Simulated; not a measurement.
# Cd3Os: the cost of one run

Program: an electronic-structure code. Level of theory: DFT PBE, scalar-relativistic, plane waves, PAW. These are calculated values, not measurements.

## 1. Starting point

The structure is orthorhombic, space group Cmmm (No. 65). The conventional cell has a = 3.070 Å, b = 5.654 Å, c = 9.961 Å, α = 90.00°, β = 90.00°, γ = 90.00°. Around Cd (site symmetry mm2) lie 2 Au at 2.85 Å and 8 Cd at 3.00 to 3.22 Å. Cd (site symmetry mmm) has 10 Cd at 3.00 to 3.22 Å as nearest neighbours. Au (site symmetry mmm) has 4 Cd at 2.85 Å and 6 Au at 3.07 to 3.22 Å as nearest neighbours.

As a file:

```cif
data_structure
_symmetry_space_group_name_H-M 'P 1'
_symmetry_Int_Tables_number 1
_cell_length_a 3.2169
_cell_length_b 3.2169
_cell_length_c 9.9605
_cell_angle_alpha 90.000
_cell_angle_beta 90.000
_cell_angle_gamma 123.000
_cell_volume 86.45
loop_
_atom_site_label
_atom_site_type_symbol
_atom_site_fract_x
_atom_site_fract_y
_atom_site_fract_z
_atom_site_occupancy
Cd1 Cd 0.50000 0.50000 0.75921 1
Cd2 Cd 0.00000 0.00000 0.50000 1
Cd3 Cd 0.50000 0.50000 0.24078 1
Au1 Au 0.00000 0.00000 0.00000 1
```

The structure comes from the Materials Project (structure only).

## 2. One element swapped, cell strained: Au → Os, first probe

The change: Os takes all sites of Au, and lengths are scaled by 1.008 as a first guess of the size; strain xx, yy, zz, yz, xz, xy = -3.7, +3.1, +7.5, +0.0, +0.0, +0.0 %; atoms moved by 0.10 Å root mean square, at most 0.14 Å.

Input file input.yaml:

```yaml
crystal:
  lattice:
    - [1.4907402802, -2.9393488328, 0.0]
    - [1.4907402802, 2.9393488328, 0.0]
    - [0.0, 0.0, 10.799035789]
  atoms:
    - { symbol: Cd, position: [0.5, 0.5, 0.7450167914] }
    - { symbol: Cd, position: [0.0, 0.0, 0.5] }
    - { symbol: Cd, position: [0.5, 0.5, 0.2549832086] }
    - { symbol: Os, position: [0.0, 0.0, 0.0] }
basis:
  ecutwfc: 420
kpoints:
  mp_grid: { grid: [6, 6, 2] }
hamiltonian:
  xc: pbe
scf:
  occupations: { method: gaussian, width: 0.1 }
output:
  forces: true
  stress: true
  eigenvalues: true
```

Q: Estimate wall time and peak memory on 1 thread of an x86-64 CPU, shared host.

About 3.5 s, with a peak of 0.46 GiB.
